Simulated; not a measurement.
# A Cu vacancy in chalcopyrite CuAlS2, 63 atoms, charge −1, part 2 of 2

PAW. The steps go on from the part before.

## 3. HSE06 on the final geometry

in.yaml

```yaml
crystal:
  lattice:
    - [10.509416, -0.000016, -0.000020]
    - [-0.000016, 10.509416, -0.000020]
    - [-0.000020, -0.000020, 10.460495]
  atoms:
    - { symbol: Cu, position: [0.999987, 0.000738, 0.000764] }
    - { symbol: Cu, position: [0.000493, 0.500841, 0.000425] }
    - { symbol: Cu, position: [0.503023, 0.004459, 0.003375] }
    - { symbol: Cu, position: [0.497855, 0.497597, 0.003249] }
    - { symbol: Cu, position: [0.000681, 0.250009, 0.250668] }
    - { symbol: Cu, position: [0.000744, 0.749625, 0.250596] }
    - { symbol: Cu, position: [0.500835, 0.749900, 0.250425] }
    - { symbol: Cu, position: [0.251126, 0.001064, 0.750558] }
    - { symbol: Cu, position: [0.251501, 0.499894, 0.750728] }
    - { symbol: Cu, position: [0.749824, 0.000398, 0.750524] }
    - { symbol: Cu, position: [0.750384, 0.499231, 0.750156] }
    - { symbol: Cu, position: [0.253809, 0.248533, 0.497750] }
    - { symbol: Cu, position: [0.249889, 0.751511, 0.500606] }
    - { symbol: Cu, position: [0.746138, 0.253847, 0.497386] }
    - { symbol: Cu, position: [0.750207, 0.750302, 0.500379] }
    - { symbol: Al, position: [0.999497, 0.000787, 0.498621] }
    - { symbol: Al, position: [0.999526, 0.499624, 0.498347] }
    - { symbol: Al, position: [0.496763, 0.001817, 0.496316] }
    - { symbol: Al, position: [0.502311, 0.497929, 0.495886] }
    - { symbol: Al, position: [0.252443, 0.002337, 0.252484] }
    - { symbol: Al, position: [0.252379, 0.497526, 0.246557] }
    - { symbol: Al, position: [0.747682, 0.001811, 0.246596] }
    - { symbol: Al, position: [0.746866, 0.496298, 0.252196] }
    - { symbol: Al, position: [0.251359, 0.253244, 0.002553] }
    - { symbol: Al, position: [0.250269, 0.750364, 0.000245] }
    - { symbol: Al, position: [0.748039, 0.247044, 0.002491] }
    - { symbol: Al, position: [0.749149, 0.749895, 0.000204] }
    - { symbol: Al, position: [0.999794, 0.249677, 0.748937] }
    - { symbol: Al, position: [0.999917, 0.749767, 0.749306] }
    - { symbol: Al, position: [0.499942, 0.249730, 0.749461] }
    - { symbol: Al, position: [0.499959, 0.749661, 0.749504] }
    - { symbol: S, position: [0.126089, 0.124344, 0.124650] }
    - { symbol: S, position: [0.125801, 0.625080, 0.124823] }
    - { symbol: S, position: [0.624172, 0.129477, 0.129629] }
    - { symbol: S, position: [0.625703, 0.623795, 0.124487] }
    - { symbol: S, position: [0.124362, 0.125044, 0.623698] }
    - { symbol: S, position: [0.123633, 0.624028, 0.624502] }
    - { symbol: S, position: [0.623092, 0.123966, 0.623834] }
    - { symbol: S, position: [0.623415, 0.624046, 0.624410] }
    - { symbol: S, position: [0.376052, 0.370641, 0.128865] }
    - { symbol: S, position: [0.374010, 0.875466, 0.124648] }
    - { symbol: S, position: [0.873713, 0.374974, 0.124305] }
    - { symbol: S, position: [0.873914, 0.873991, 0.124929] }
    - { symbol: S, position: [0.378618, 0.126283, 0.370495] }
    - { symbol: S, position: [0.373299, 0.623902, 0.374821] }
    - { symbol: S, position: [0.873069, 0.124042, 0.374664] }
    - { symbol: S, position: [0.873759, 0.623315, 0.373873] }
    - { symbol: S, position: [0.125453, 0.375865, 0.374559] }
    - { symbol: S, position: [0.124147, 0.876061, 0.374187] }
    - { symbol: S, position: [0.618595, 0.372539, 0.368936] }
    - { symbol: S, position: [0.625181, 0.875969, 0.374745] }
    - { symbol: S, position: [0.124062, 0.373738, 0.874207] }
    - { symbol: S, position: [0.124468, 0.873971, 0.874438] }
    - { symbol: S, position: [0.624759, 0.373215, 0.875254] }
    - { symbol: S, position: [0.623664, 0.874278, 0.875401] }
    - { symbol: S, position: [0.376309, 0.375260, 0.624029] }
    - { symbol: S, position: [0.375931, 0.874897, 0.624876] }
    - { symbol: S, position: [0.875143, 0.374220, 0.623422] }
    - { symbol: S, position: [0.875748, 0.875089, 0.624546] }
    - { symbol: S, position: [0.374334, 0.126632, 0.875577] }
    - { symbol: S, position: [0.375204, 0.625549, 0.875398] }
    - { symbol: S, position: [0.874656, 0.125916, 0.874377] }
    - { symbol: S, position: [0.874244, 0.625934, 0.874363] }
  symmetry: { detect: false }
kpoints:
  mp_grid: { grid: [1, 1, 1], shift: [0.25, 0.25, 0.25] }
hamiltonian:
  xc: hse06
total_charge: -1
scf:
  occupations: { method: fermi_dirac, width: 0.01 }
output:
  forces: true
  eigenvalues: true
  populations: true
  charged_corrections: { epsilon: 7 }
  eigenstates: { kpoints: [[0.25, 0.25, 0.25]], e_range: [-6.0, 6.0], localisation: true }
```

Command:

```
$ dft run in.yaml --threads 8 --pin off --max-ram 118750MiB --runs-dir r --events-out ev --progress --plain --backend cuda --devices 0, --max-vram 170GiB
```

Only the run's report was kept, not its log:

```
                   item             value
            plane waves             22639
               k points                 1
                  bands               326
              electrons               526
         SCF iterations                23
   outer exchange loops                 3
       free energy (eV)      -136903.2296
E at zero smearing (eV)      -136903.2296
      Fermi energy (eV)             8.232
   largest force (eV/Å)  0.533 on atom 35
     monopole term (eV)             0.278
```

Wall time 18 s (1 × NVIDIA GB200 with 8 threads of Arm Neoverse-V2, shared host); peak host memory 3.6 GiB.

Top filled level 6.331 eV, lowest empty level 10.138 eV: 3.81 eV apart at the single k point (¼, ¼, ¼).

Frontier states and how far they spread:

```
level (eV)  spin  filling  atoms sharing it  main element  its share  largest atom
     -0.22  both     2.00              35.4            Cu       0.52             –
     -0.20  both     2.00              26.8            Cu       0.52    Cu7 (0.10)
     -0.15  both     2.00              36.3            Cu       0.49             –
     -0.10  both     2.00              38.1            Cu       0.47             –
      0.00  both     2.00              44.2            Cu       0.48             –
      3.81  both     0.00              56.9             S       0.39             –
      3.81  both     0.00              56.3             S       0.39             –
      3.83  both     0.00              57.0             S       0.39             –
```

On these atoms HSE06 leaves forces up to 0.53 eV/Å (on S35), as they were relaxed at another level of theory (and may have been on other k points).

## 4. Nudged elastic band for the jump

in.yaml: that of step 3 with these lines changed.

```diff
@@ -73,3 +73,3 @@
 hamiltonian:
-  xc: hse06
+  xc: pbesol
 total_charge: -1
@@ -77,7 +77,70 @@
   occupations: { method: fermi_dirac, width: 0.01 }
-output:
-  forces: true
-  eigenvalues: true
-  populations: true
-  charged_corrections: { epsilon: 7 }
-  eigenstates: { kpoints: [[0.25, 0.25, 0.25]], e_range: [-6.0, 6.0], localisation: true }
+neb:
+  images: 5
+  f_tol: 0.06
+  max_iterations: 90
+  relax_end_points: true
+  final_atoms:
+    - { symbol: Cu, position: [0.999987, 0.000738, 0.000764] }
+    - { symbol: Cu, position: [0.000493, 0.500841, 0.000425] }
+    - { symbol: Cu, position: [0.500000, 0.250000, 0.250000] }
+    - { symbol: Cu, position: [0.497855, 0.497597, 0.003249] }
+    - { symbol: Cu, position: [0.000681, 0.250009, 0.250668] }
+    - { symbol: Cu, position: [0.000744, 0.749625, 0.250596] }
+    - { symbol: Cu, position: [0.500835, 0.749900, 0.250425] }
+    - { symbol: Cu, position: [0.251126, 0.001064, 0.750558] }
+    - { symbol: Cu, position: [0.251501, 0.499894, 0.750728] }
+    - { symbol: Cu, position: [0.749824, 0.000398, 0.750524] }
+    - { symbol: Cu, position: [0.750384, 0.499231, 0.750156] }
+    - { symbol: Cu, position: [0.253809, 0.248533, 0.497750] }
+    - { symbol: Cu, position: [0.249889, 0.751511, 0.500606] }
+    - { symbol: Cu, position: [0.746138, 0.253847, 0.497386] }
+    - { symbol: Cu, position: [0.750207, 0.750302, 0.500379] }
+    - { symbol: Al, position: [0.999497, 0.000787, 0.498621] }
+    - { symbol: Al, position: [0.999526, 0.499624, 0.498347] }
+    - { symbol: Al, position: [0.496763, 0.001817, 0.496316] }
+    - { symbol: Al, position: [0.502311, 0.497929, 0.495886] }
+    - { symbol: Al, position: [0.252443, 0.002337, 0.252484] }
+    - { symbol: Al, position: [0.252379, 0.497526, 0.246557] }
+    - { symbol: Al, position: [0.747682, 0.001811, 0.246596] }
+    - { symbol: Al, position: [0.746866, 0.496298, 0.252196] }
+    - { symbol: Al, position: [0.251359, 0.253244, 0.002553] }
+    - { symbol: Al, position: [0.250269, 0.750364, 0.000245] }
+    - { symbol: Al, position: [0.748039, 0.247044, 0.002491] }
+    - { symbol: Al, position: [0.749149, 0.749895, 0.000204] }
+    - { symbol: Al, position: [0.999794, 0.249677, 0.748937] }
+    - { symbol: Al, position: [0.999917, 0.749767, 0.749306] }
+    - { symbol: Al, position: [0.499942, 0.249730, 0.749461] }
+    - { symbol: Al, position: [0.499959, 0.749661, 0.749504] }
+    - { symbol: S, position: [0.126089, 0.124344, 0.124650] }
+    - { symbol: S, position: [0.125801, 0.625080, 0.124823] }
+    - { symbol: S, position: [0.624172, 0.129477, 0.129629] }
+    - { symbol: S, position: [0.625703, 0.623795, 0.124487] }
+    - { symbol: S, position: [0.124362, 0.125044, 0.623698] }
+    - { symbol: S, position: [0.123633, 0.624028, 0.624502] }
+    - { symbol: S, position: [0.623092, 0.123966, 0.623834] }
+    - { symbol: S, position: [0.623415, 0.624046, 0.624410] }
+    - { symbol: S, position: [0.376052, 0.370641, 0.128865] }
+    - { symbol: S, position: [0.374010, 0.875466, 0.124648] }
+    - { symbol: S, position: [0.873713, 0.374974, 0.124305] }
+    - { symbol: S, position: [0.873914, 0.873991, 0.124929] }
+    - { symbol: S, position: [0.378618, 0.126283, 0.370495] }
+    - { symbol: S, position: [0.373299, 0.623902, 0.374821] }
+    - { symbol: S, position: [0.873069, 0.124042, 0.374664] }
+    - { symbol: S, position: [0.873759, 0.623315, 0.373873] }
+    - { symbol: S, position: [0.125453, 0.375865, 0.374559] }
+    - { symbol: S, position: [0.124147, 0.876061, 0.374187] }
+    - { symbol: S, position: [0.618595, 0.372539, 0.368936] }
+    - { symbol: S, position: [0.625181, 0.875969, 0.374745] }
+    - { symbol: S, position: [0.124062, 0.373738, 0.874207] }
+    - { symbol: S, position: [0.124468, 0.873971, 0.874438] }
+    - { symbol: S, position: [0.624759, 0.373215, 0.875254] }
+    - { symbol: S, position: [0.623664, 0.874278, 0.875401] }
+    - { symbol: S, position: [0.376309, 0.375260, 0.624029] }
+    - { symbol: S, position: [0.375931, 0.874897, 0.624876] }
+    - { symbol: S, position: [0.875143, 0.374220, 0.623422] }
+    - { symbol: S, position: [0.875748, 0.875089, 0.624546] }
+    - { symbol: S, position: [0.374334, 0.126632, 0.875577] }
+    - { symbol: S, position: [0.375204, 0.625549, 0.875398] }
+    - { symbol: S, position: [0.874656, 0.125916, 0.874377] }
+    - { symbol: S, position: [0.874244, 0.625934, 0.874363] }
```

Command:

```
$ dft run in.yaml --threads 8 --pin off --max-ram 118750MiB --runs-dir r --events-out ev --progress --plain --backend cuda --devices 0, --max-vram 170GiB
```

Only the run's report was kept, not its log:

```
                           item             value
                    plane waves             22639
                       k points                 1
                          bands               326
                      electrons               526
SCF iterations of the last step                10
               free energy (eV)      -135585.1687
        E at zero smearing (eV)      -135585.1687
              Fermi energy (eV)             8.208
           largest force (eV/Å)  0.033 on atom 44
```

Run time: 30 s. Hardware: 1 × NVIDIA GB200 with 8 threads of Arm Neoverse-V2, shared host; peak host memory 2.7 GiB.

Images of the final band:

```
image  path (Å)  energy (eV)  Cu3: x      y  z (Å)
    0      0.00        0.000   5.283  0.047  0.034
    1      0.69        0.242   4.992  0.454  0.428
    2      1.38        0.670   4.713  0.873  0.863
    3      2.06        0.934   4.578  1.322  1.329
    4      2.75        0.689   4.709  1.772  1.779
    5      3.43        0.264   4.992  2.189  2.205
    6      4.11        0.000   5.288  2.587  2.588
```

At the highest image the nearest atoms to Cu3 are S34 at 2.19 Å, S44 at 2.52 Å, S60 at 2.56 Å, S40 at 2.60 Å, S41 at 2.62 Å.

The barrier read from these images is 0.93 eV, at the single k point (¼, ¼, ¼) in a cell of 63 atoms.

## 5. Single point with HSE06

in.yaml

```yaml
crystal:
  lattice:
    - [10.509416, -0.000016, -0.000020]
    - [-0.000016, 10.509416, -0.000020]
    - [-0.000020, -0.000020, 10.460495]
  atoms:
    - { symbol: Cu, position: [0.996515, 0.998764, 0.997611] }
    - { symbol: Cu, position: [0.002749, 0.504941, 0.000792] }
    - { symbol: Cu, position: [0.435616, 0.125772, 0.127023] }
    - { symbol: Cu, position: [0.498212, 0.496260, 0.002956] }
    - { symbol: Cu, position: [0.997807, 0.251936, 0.253116] }
    - { symbol: Cu, position: [0.003047, 0.745410, 0.249703] }
    - { symbol: Cu, position: [0.498769, 0.754775, 0.247947] }
    - { symbol: Cu, position: [0.257820, 0.003046, 0.757247] }
    - { symbol: Cu, position: [0.253973, 0.500355, 0.749356] }
    - { symbol: Cu, position: [0.745343, 0.997895, 0.752355] }
    - { symbol: Cu, position: [0.752150, 0.499873, 0.749460] }
    - { symbol: Cu, position: [0.256647, 0.248582, 0.494047] }
    - { symbol: Cu, position: [0.253166, 0.750692, 0.501758] }
    - { symbol: Cu, position: [0.744360, 0.252965, 0.497996] }
    - { symbol: Cu, position: [0.751567, 0.750701, 0.501244] }
    - { symbol: Al, position: [0.001682, 0.999983, 0.503159] }
    - { symbol: Al, position: [0.000371, 0.500249, 0.498164] }
    - { symbol: Al, position: [0.497785, 0.002043, 0.494220] }
    - { symbol: Al, position: [0.504242, 0.497096, 0.496921] }
    - { symbol: Al, position: [0.241824, 0.997792, 0.249548] }
    - { symbol: Al, position: [0.255853, 0.496466, 0.248061] }
    - { symbol: Al, position: [0.756128, 0.997709, 0.249926] }
    - { symbol: Al, position: [0.746182, 0.497407, 0.251247] }
    - { symbol: Al, position: [0.242108, 0.251986, 0.999219] }
    - { symbol: Al, position: [0.255684, 0.753833, 0.001023] }
    - { symbol: Al, position: [0.755663, 0.251860, 0.998523] }
    - { symbol: Al, position: [0.746489, 0.751035, 0.997171] }
    - { symbol: Al, position: [0.001887, 0.249713, 0.745468] }
    - { symbol: Al, position: [0.001184, 0.749548, 0.750360] }
    - { symbol: Al, position: [0.498108, 0.247681, 0.754370] }
    - { symbol: Al, position: [0.504793, 0.752198, 0.751213] }
    - { symbol: S, position: [0.116935, 0.124687, 0.124258] }
    - { symbol: S, position: [0.132416, 0.624717, 0.124409] }
    - { symbol: S, position: [0.644462, 0.126450, 0.126243] }
    - { symbol: S, position: [0.624376, 0.624672, 0.124591] }
    - { symbol: S, position: [0.130738, 0.124397, 0.624591] }
    - { symbol: S, position: [0.124659, 0.624206, 0.624370] }
    - { symbol: S, position: [0.620861, 0.124268, 0.624378] }
    - { symbol: S, position: [0.624739, 0.624000, 0.624233] }
    - { symbol: S, position: [0.374554, 0.365069, 0.125091] }
    - { symbol: S, position: [0.374581, 0.884425, 0.124499] }
    - { symbol: S, position: [0.876870, 0.379209, 0.124459] }
    - { symbol: S, position: [0.876556, 0.869093, 0.124250] }
    - { symbol: S, position: [0.376811, 0.123202, 0.361004] }
    - { symbol: S, position: [0.376458, 0.623932, 0.374719] }
    - { symbol: S, position: [0.875885, 0.123300, 0.379221] }
    - { symbol: S, position: [0.873927, 0.622950, 0.373913] }
    - { symbol: S, position: [0.126773, 0.376286, 0.374422] }
    - { symbol: S, position: [0.122036, 0.872684, 0.377454] }
    - { symbol: S, position: [0.618947, 0.371907, 0.367929] }
    - { symbol: S, position: [0.626670, 0.875816, 0.374373] }
    - { symbol: S, position: [0.121990, 0.376752, 0.871400] }
    - { symbol: S, position: [0.126497, 0.873839, 0.874603] }
    - { symbol: S, position: [0.626152, 0.374042, 0.874681] }
    - { symbol: S, position: [0.620359, 0.876669, 0.879952] }
    - { symbol: S, position: [0.377834, 0.373385, 0.624350] }
    - { symbol: S, position: [0.377864, 0.876348, 0.624969] }
    - { symbol: S, position: [0.875773, 0.373854, 0.621575] }
    - { symbol: S, position: [0.876013, 0.875310, 0.627053] }
    - { symbol: S, position: [0.378179, 0.127077, 0.888872] }
    - { symbol: S, position: [0.376881, 0.626269, 0.874483] }
    - { symbol: S, position: [0.875886, 0.126232, 0.869420] }
    - { symbol: S, position: [0.875071, 0.626146, 0.874584] }
  symmetry: { detect: false }
kpoints:
  mp_grid: { grid: [1, 1, 1], shift: [0.25, 0.25, 0.25] }
hamiltonian:
  xc: hse06
total_charge: -1
scf:
  occupations: { method: fermi_dirac, width: 0.01 }
output:
  forces: true
  eigenvalues: true
  populations: true
  charged_corrections: { epsilon: 7 }
  eigenstates: { kpoints: [[0.25, 0.25, 0.25]], e_range: [-6.0, 6.0], localisation: true }
```

Command:

```
$ dft run in.yaml --threads 8 --pin off --max-ram 118750MiB --runs-dir r --events-out ev --progress --plain --backend cuda --devices 0, --max-vram 170GiB
```

The log of this run was not kept. Its report gave:

```
                   item             value
            plane waves             22639
               k points                 1
                  bands               326
              electrons               526
         SCF iterations                25
   outer exchange loops                 3
       free energy (eV)      -136902.3366
E at zero smearing (eV)      -136902.3366
      Fermi energy (eV)             8.066
   largest force (eV/Å)  0.538 on atom 32
     monopole term (eV)             0.278
```

Run time: 18 s. Hardware: 1 × NVIDIA GB200 with 8 threads of Arm Neoverse-V2, shared host; peak host memory 3.6 GiB.

At the single k point (¼, ¼, ¼) the filled levels end at 6.308 eV and the empty ones begin at 9.824 eV, a spacing of 3.52 eV.

The states next to the gap (eigenstates.tsv), from the top filled level:

```
level (eV)  spin  filling  atoms sharing it  main element  its share  largest atom
     -0.28  both     2.00              25.1            Cu       0.53    Cu2 (0.10)
     -0.21  both     2.00              27.4            Cu       0.52             –
     -0.20  both     2.00              26.1            Cu       0.50   Cu10 (0.11)
     -0.16  both     2.00              34.3            Cu       0.50             –
     -0.12  both     2.00              34.6            Cu       0.48             –
     -0.07  both     2.00              33.5            Cu       0.49             –
      0.00  both     2.00              43.3            Cu       0.48             –
      3.52  both     0.00              26.8             S       0.38    Cu3 (0.14)
```

## 6. Results

This closing draws on all 2 parts.

| level | time | top filled to lowest empty (eV) |
| --- | --- | --- |
| PBEsol, relaxation | 4.3 s (GPU) | 2.54 |
| HSE06 | 18 s (GPU) | 3.81 |
| HSE06, at the band's top | 18 s (GPU) | 3.52 |

```
                   quantity                             value
                 relaxation  4 recorded steps, 0.65 eV gained
              largest shift    0.11 Å (Al23 and others alike)
barrier forwards, backwards                     0.93, 0.93 eV
                       jump                      Cu by 3.60 Å
            band iterations                                 9
    top less start by HSE06                           0.89 eV
```

**In words.** Relaxation gains 0.65 eV, with shifts up to 0.11 Å (Al23 and others alike). The PBEsol barrier is 0.93 eV forwards and 0.93 eV back, about 36 times kT at 300 K, without charge corrections. The cell's size and k points aren't converged for it. The top is a first-order saddle. On the same two geometries HSE06 gives 0.89 eV. At the same k points, PBEsol gives a spacing 1.27 eV smaller than the 3.81 eV of HSE06. In a defect cell this spacing can involve defect levels, so it need not be the gap.
